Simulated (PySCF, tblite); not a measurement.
**C₆H₈NP: geometry, infrared bands and NMR shifts**

What infrared bands and NMR shifts should C₆H₈NP (`C=Cc1cn(C)cp1`) show?

The runs use tblite 0.8.0 and PySCF 2.14.0, with density-fitted response routines of our own; the level of theory stands in each step. All values are computed, except where a source is named. Atoms count from 0, in the outputs and in this text.

## (1) The molecule as given

16 atoms, charge 0, multiplicity 1; geometry from: force field or distance geometry start.

Bonds of the start (Å): C0–C1 1.34, C1–C2 1.46, C2–C3 1.37, C3–N4 1.32, N4–C5 1.49, N4–C6 1.32, C6–P7 1.93, P7–C2 1.89, C0–H8 1.09, C0–H9 1.06, C1–H10 1.08, C3–H11 1.11, C5–H12 1.11, C5–H13 1.10, C5–H14 1.09, C6–H15 1.09.

## (2) Relaxing the molecule with GFN2-xTB

The job: settings as JSON, then the geometry in Å.

```
{"job": {"kind": "relax", "xc": "GFN2-xTB", "basis": "xTB"}, "charge": 0, "multiplicity": 1}
C      3.249200    -0.523300    -0.358200
C      2.252100     0.369100    -0.482200
C      0.927900    -0.125900    -0.102700
C     -0.234900     0.600200    -0.149900
N     -1.353100     0.012400     0.225100
C     -2.656500     0.741800     0.197900
C     -1.316200    -1.253800     0.601400
P      0.508000    -1.867300     0.506500
H      3.015300    -1.533100    -0.006900
H      4.260500    -0.311800    -0.582900
H      2.424800     1.379500    -0.816000
H     -0.214200     1.659400    -0.473800
H     -2.605800     1.334600    -0.742000
H     -2.678500     1.416400     1.065600
H     -3.456400     0.000400     0.162400
H     -2.129800    -1.889600     0.944300
```

The run is started by

```
OMP_NUM_THREADS=1 python probes_run.py task.json out
```

This one command runs all jobs of the session in turn.

Standard output:

```text
step      E/eV     max force
  0    -606.63909    4.616
  1    -607.22451    2.359
  2    -607.39543    1.480
  3    -607.46235    0.818
  4    -607.51159    0.772
  5    -607.54000    0.503
  6    -607.56471    0.362
  7    -607.57934    0.319
  8    -607.58779    0.265
  9    -607.59234    0.200
 10    -607.59582    0.147
 11    -607.59926    0.156
 12    -607.60245    0.162
 13    -607.60505    0.148
 14    -607.60733    0.106
 15    -607.60964    0.110
 16    -607.61166    0.104
 17    -607.61294    0.079
 18    -607.61370    0.059
 19    -607.61426    0.059
 20    -607.61464    0.047
 21    -607.61484    0.029
 22    -607.61494    0.024
 23    -607.61503    0.025
 24    -607.61514    0.036
 25    -607.61525    0.035
 26    -607.61532    0.023
 27    -607.61537    0.019
 28    -607.61541    0.018
 29    -607.61546    0.020
 30    -607.61551    0.017
 31    -607.61555    0.017
 32    -607.61559    0.019
 33    -607.61563    0.018
 34    -607.61567    0.016
 35    -607.61571    0.014
 36    -607.61575    0.015
 37    -607.61578    0.015
 38    -607.61581    0.015
 39    -607.61584    0.014
 40    -607.61587    0.009
```

Step by step: (not every step is listed)

```csv
step,energy from step 0 (eV),largest force (eV/Å)
0,0.0000,4.6162
1,-0.5854,2.3586
2,-0.7563,1.4799
3,-0.8233,0.8176
4,-0.8725,0.7724
5,-0.9009,0.5028
6,-0.9256,0.3622
7,-0.9402,0.3195
8,-0.9487,0.2648
10,-0.9567,0.1470
12,-0.9634,0.1615
14,-0.9682,0.1062
16,-0.9726,0.1038
18,-0.9746,0.0592
20,-0.9755,0.0472
22,-0.9759,0.0242
24,-0.9760,0.0361
26,-0.9762,0.0227
28,-0.9763,0.0185
30,-0.9764,0.0171
32,-0.9765,0.0188
34,-0.9766,0.0159
35,-0.9766,0.0139
36,-0.9767,0.0153
37,-0.9767,0.0147
38,-0.9767,0.0154
39,-0.9768,0.0137
40,-0.9768,0.0091
```

Distances of close pairs at the start and the end, largest changes first:

```
  bond  before (Å)  after (Å)  change (Å)
 C6–P7       1.927      1.715      -0.212
 C2–P7       1.892      1.779      -0.113
 N4–C5       1.494      1.438      -0.056
 C3–N4       1.318      1.351      +0.034
C3–H11       1.108      1.076      -0.031
 N4–C6       1.321      1.353      +0.031
C5–H12       1.112      1.091      -0.022
 C0–H9       1.057      1.076      +0.019
```

The end geometry stands in the next job.

## (3) Harmonic vibrations with GFN2-xTB

The job: settings as JSON, then the geometry in Å.

```
{"job": {"kind": "ir", "xc": "GFN2-xTB", "basis": "xTB"}, "charge": 0, "multiplicity": 1}
C      3.292042    -0.556172    -0.348711
C      2.226852     0.232528    -0.420614
C      0.884436    -0.179181    -0.078434
C     -0.211342     0.643083    -0.177632
N     -1.373421     0.054772     0.182523
C     -2.638005     0.739326     0.187371
C     -1.209003    -1.229046     0.576191
P      0.410569    -1.788933     0.512215
H      3.200482    -1.578752    -0.018042
H      4.277338    -0.214281    -0.614085
H      2.326487     1.259399    -0.755103
H     -0.214840     1.667553    -0.507775
H     -2.733893     1.355836    -0.707161
H     -2.726449     1.384131     1.066548
H     -3.448532     0.012510     0.204103
H     -2.070320    -1.793828     0.887198
```

Standard output:

```text
mode    cm-1     km/mol
  1     -29.9      0.01
  2      77.6      0.80
  3     169.9      0.65
  4     178.6      0.67
  5     235.6      0.04
  6     324.9      0.48
  7     418.2      0.23
  8     441.7      0.31
  9     511.2      1.44
 10     530.3      0.71
 11     599.8      1.54
 12     672.3      0.04
 13     709.2      2.61
 14     728.0      3.28
 15     761.7     10.29
 16     871.0     12.79
 17     948.0      2.12
 18     976.0      3.91
 19    1004.8     15.30
 20    1007.4      2.25
 21    1065.9      4.38
 22    1097.4      3.86
 23    1154.4      6.69
 24    1208.7      0.73
 25    1240.0      0.63
 26    1287.1      5.82
 27    1386.6      8.79
 28    1402.1     18.15
 29    1413.7      0.97
 30    1427.3     36.47
 31    1465.3      8.50
 32    1478.8      6.18
 33    1507.6     79.47
 34    1670.7     18.56
 35    2960.3     31.71
 36    3006.0     23.53
 37    3026.2     55.21
 38    3031.7     14.82
 39    3089.7     15.27
 40    3111.4     34.60
 41    3114.7      9.48
 42    3128.1     60.82
```

The strongest bands and the atoms that carry them (share of the mass-weighted mode):

| cm⁻¹ | km/mol | atoms |
| --- | --- | --- |
| 1427 | 36.5 | N4 27 %, H14 13 %, H12 12 %, H13 11 % |
| 1508 | 79.5 | C3 45 %, C2 38 % |
| 1671 | 18.6 | C1 51 %, C0 40 % |
| 2960 | 31.7 | H13 90 % |
| 3006 | 23.5 | H12 91 % |
| 3026 | 55.2 | H10 92 % |
| 3111 | 34.6 | H11 90 % |
| 3128 | 60.8 | H9 75 %, H8 15 % |

## (4) Chemical shifts: PBE0/pcSseg-1

The job, as its differences from that of step 3:

```diff
@@ -1,2 +1,2 @@
-{"job": {"kind": "ir", "xc": "GFN2-xTB", "basis": "xTB"}, "charge": 0, "multiplicity": 1}
+{"job": {"kind": "nmr", "xc": "PBE0", "basis": "pcSseg-1"}, "charge": 0, "multiplicity": 1}
 C      3.292042    -0.556172    -0.348711
```

Level: GIAO PBE0/pcSseg-1 NMR shielding, non-relativistic, gas phase.

Standard output:

```text
coarse grid: 14168 points
cycle   1  E = -628.9062426825  dE =  1.383e+00  |g| = 4.231e-01  |ddm| = 3.922e+00
cycle   2  E = -628.8535338073  dE =  5.271e-02  |g| = 6.318e-01  |ddm| = 1.122e+00
cycle   3  E = -628.9531184996  dE = -9.958e-02  |g| = 1.394e-01  |ddm| = 7.292e-01
cycle   4  E = -628.9576640899  dE = -4.546e-03  |g| = 4.207e-02  |ddm| = 1.778e-01
cycle   5  E = -628.9580956629  dE = -4.316e-04  |g| = 1.753e-02  |ddm| = 7.633e-02
cycle   6  E = -628.9581788295  dE = -8.317e-05  |g| = 2.936e-03  |ddm| = 2.028e-02
cycle   7  E = -628.9581804387  dE = -1.609e-06  |g| = 1.486e-03  |ddm| = 5.215e-03
final grid: 133144 points
cycle   8  E = -629.0049183183  dE = -2.889e-05  |g| = 9.848e-03  |ddm| = 3.741e-02
cycle   9  E = -629.0048800983  dE =  3.822e-05  |g| = 1.512e-02  |ddm| = 2.932e-02
cycle  10  E = -629.0049438483  dE = -6.375e-05  |g| = 2.612e-03  |ddm| = 2.099e-02
cycle  11  E = -629.0049456096  dE = -1.761e-06  |g| = 4.300e-04  |ddm| = 2.893e-03
cycle  12  E = -629.0049456529  dE = -4.338e-08  |g| = 1.662e-04  |ddm| = 6.495e-04
cycle  13  E = -629.0049456588  dE = -5.852e-09  |g| = 7.284e-05  |ddm| = 2.099e-04
cycle  14  E = -629.0049456602  dE = -1.396e-09  |g| = 1.926e-05  |ddm| = 9.090e-05
cycle  15  E = -629.0049456603  dE = -1.046e-10  |g| = 5.247e-06  |ddm| = 3.072e-05
converged SCF energy = -629.0049456603

GIAO shielding tensors (ppm)
atom      isotropic    diamagn.    paramagn.     s11        s22        s33       span
  0 C       69.332     254.281    -184.949    -39.092     85.085    162.001    201.093
  1 C       47.435     249.829    -202.394    -67.685     54.801    155.189    222.874
  2 C       29.220     267.529    -238.309    -61.811      8.928    140.543    202.354
  3 C       53.423     255.436    -202.013    -19.577     63.172    116.673    136.250
  4 N       75.571     334.020    -258.449    -24.026     78.811    171.927    195.953
  5 C      146.874     243.177     -96.303    120.947    130.791    188.884     67.937
  6 C       25.965     259.803    -233.839   -102.653     59.962    120.584    223.237
  7 P      206.605     969.782    -763.177     39.969    119.538    460.310    420.341
  8 H       25.220      32.040      -6.820     22.475     23.398     29.788      7.313
  9 H       26.434      27.806      -1.371     24.142     25.106     30.055      5.914
 10 H       24.813      31.074      -6.261     22.322     23.980     28.137      5.815
 11 H       24.605      35.169     -10.564     21.310     24.933     27.572      6.262
 12 H       27.837      28.654      -0.817     22.817     26.725     33.969     11.152
 13 H       27.759      28.054      -0.295     23.840     24.990     34.446     10.606
 14 H       28.060      28.175      -0.115     23.113     27.577     33.490     10.377
 15 H       23.962      32.582      -8.620     21.740     22.764     27.381      5.640
```

Run time: 27 s. Hardware: 1 thread of Arm Neoverse V1, shared host; peak memory 0.82 GiB.

The references, computed at this level on geometries of the same kind, shield at (ppm): 1H TMS 31.72, 13C TMS 186.9, 15N NH3 267.7, 31P H3PO4 318.4. Their shielding less the atom's gives the shift. The references are single molecules in the gas phase, so shifts against H2O, NH3 or PH3 are not on the usual liquid scales. Atoms listed in one row are averaged.

| atoms | environment | σ (ppm) | δ (ppm) | δ scaled to CDCl3 |
| --- | --- | --- | --- | --- |
| C6 | aromatic CH next to a ring nitrogen | 26.0 | 161.0 | 155.2 |
| C2 | substituted aromatic carbon | 29.2 | 157.7 | 152.0 |
| C1 | alkene CH | 47.4 | 139.5 | 134.2 |
| C3 | aromatic CH next to a ring nitrogen | 53.4 | 133.5 | 128.4 |
| C0 | terminal =CH2 carbon | 69.3 | 117.6 | 112.9 |
| C5 | methyl carbon bonded to N | 146.9 | 40.1 | 37.2 |
| H15 | hydrogen on an aromatic CH next to a ring nitrogen | 23.96 | 7.76 | 7.42 |
| H11 | hydrogen on an aromatic CH next to a ring nitrogen | 24.61 | 7.11 | 6.81 |
| H10 | hydrogen on an alkene CH | 24.81 | 6.90 | 6.61 |
| H8 | hydrogen on a terminal =CH2 carbon | 25.22 | 6.50 | 6.23 |
| H9 | hydrogen on a terminal =CH2 carbon | 26.43 | 5.28 | 5.09 |
| H12, H13, H14 | hydrogen on a methyl carbon bonded to N | 27.89 | 3.83 | 3.72 |
| N4 | pyrrole-type ring nitrogen | 75.6 | 192.2 | – |
| P7 | phosphorus bonded to 2 C, in a 5-membered ring | 206.6 | 111.8 | – |

The scaled column applies a straight-line fit of computed shieldings to shifts measured in CDCl3 (root-mean-square error 0.16 ppm for H, 1.9 ppm for C).

The run also stored atomic charges by several schemes (e):

```
atoms  Mulliken    IAO  Hirshfeld  ESP fit
   C0     -0.15  -0.32      -0.11    -0.37
   C1     -0.11  -0.13      -0.06    -0.21
   C2     -0.55  -0.24      -0.09     0.18
   C3      0.29  -0.10      -0.03    -0.40
   N4     -0.58  -0.04       0.00     0.29
   C5     -0.05  -0.31      -0.05    -0.42
   C6     -0.14  -0.33      -0.09    -0.29
   P7      0.37   0.24       0.01    -0.17
```

Mayer bond orders: C0–C1 1.93, C1–C2 1.09, C2–C3 1.45, C3–N4 1.11, N4–C5 0.92, N4–C6 1.19, C6–P7 1.46, P7–C2 1.19.

Ring of atoms C2, C3, N4, C6, P7: NICS(0) -11.2, NICS(1) -10.0, NICS(1)zz -23.9 ppm.

## (5) Summary of results

| quantity | value |
| --- | --- |
| strongest single infrared mode (GFN2-xTB) | 1508 cm⁻¹, 79 km/mol |
| zero-point energy (GFN2-xTB) | 77.8 kcal/mol |
| 13C shifts against TMS (PBE0/pcSseg-1) | 161.0, 157.7, 139.5, 133.5, 117.6, 40.1 ppm |
| 1H shifts against TMS (PBE0/pcSseg-1) | 7.76, 7.11, 6.90, 6.50, 5.28, 3.83 ppm |
| 15N shifts against NH3 (PBE0/pcSseg-1) | 192.2 ppm |
| 31P shifts against H3PO4 (PBE0/pcSseg-1) | 111.8 ppm |

**Reading.** The optimisation took 40 steps and gained 0.977 eV; among the bonded pairs, C6–P7 changed most, from 1.927 to 1.715 Å. The lowest mode is imaginary (30i cm⁻¹), so the xTB geometry is not a minimum. The strongest single mode, at 1508 cm⁻¹, moves mainly C3 and C2. Unscaled tight-binding wavenumbers are off by several per cent, some by more. Its intensities can rank the bands wrongly. At PBE0/pcSseg-1: The largest span, 420 ppm, is at P7, where the paramagnetic term is -763 ppm. NICS(1)zz of -24 ppm above the planar ring from C2 marks a diatropic (aromatic) ring current.
